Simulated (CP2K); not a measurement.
The system is NiMoIrPdW.

```
Ni Mo Pd Ir W
1.0
     4.11705    0.00000    0.00000
    -2.05853    3.56547    0.00000
     0.00000    0.00000    5.44580
Ni Mo Pd Ir W
1 1 1 1 1
Cartesian
  0.0000 0.0000 5.2157
  2.0585 1.1885 5.2367
  2.0585 1.1885 2.5211
  0.0000 2.3770 3.9521
  0.0000 2.3770 1.2875
```

The cell was built by a generator and needn't be a form met in nature.

Base run:

```yaml
Program: CP2K 2026.2
Functional: RPBE
Potentials_or_basis: GTH_POTENTIALS Ni GTH-PBE-q18, Pd GTH-PBE-q18, Ir GTH-PBE-q17, W GTH-PBE-q14; POTENTIAL_UZH Mo GTH-PBE-q14; TZVP-MOLOPT-SR-GTH, TZVP-MOLOPT-PBE-GTH basis
Density_cutoff: 13606 eV
k_mesh: 8 × 8 × 5
Occupations: fermi-dirac, width 0.05 eV
Spin: collinear spin, ferromagnetic start
Starting_moments: "[1.0, 1.0, 0.0, 0.6, 0.0] μB"
```

Its results: pressure 3.7 GPa.

The run is repeated on the same cell with these changes: functional from RPBE to vdW-DF-cx. What comes out?

Pressure -6.1 GPa.

Caveats: the potentials were made for another functional, which shifts forces and pressure; the basis of atomic orbitals isn't converged, which shifts pressures, moduli and gaps.

Wall time of the runs with 5 atoms in the input: vdW-DF-cx band structure, 12 min on 4 threads of Intel Xeon 6975P-C (Granite Rapids); RPBE band structure, 20 min on 4 threads of Arm Neoverse N1. Launch command: `OMP_NUM_THREADS=4 cp2k.psmp -i nimoirpdw_bands.inp -o nimoirpdw_bands.out`. Each time covers all that its run computed. The hosts were shared with other jobs.
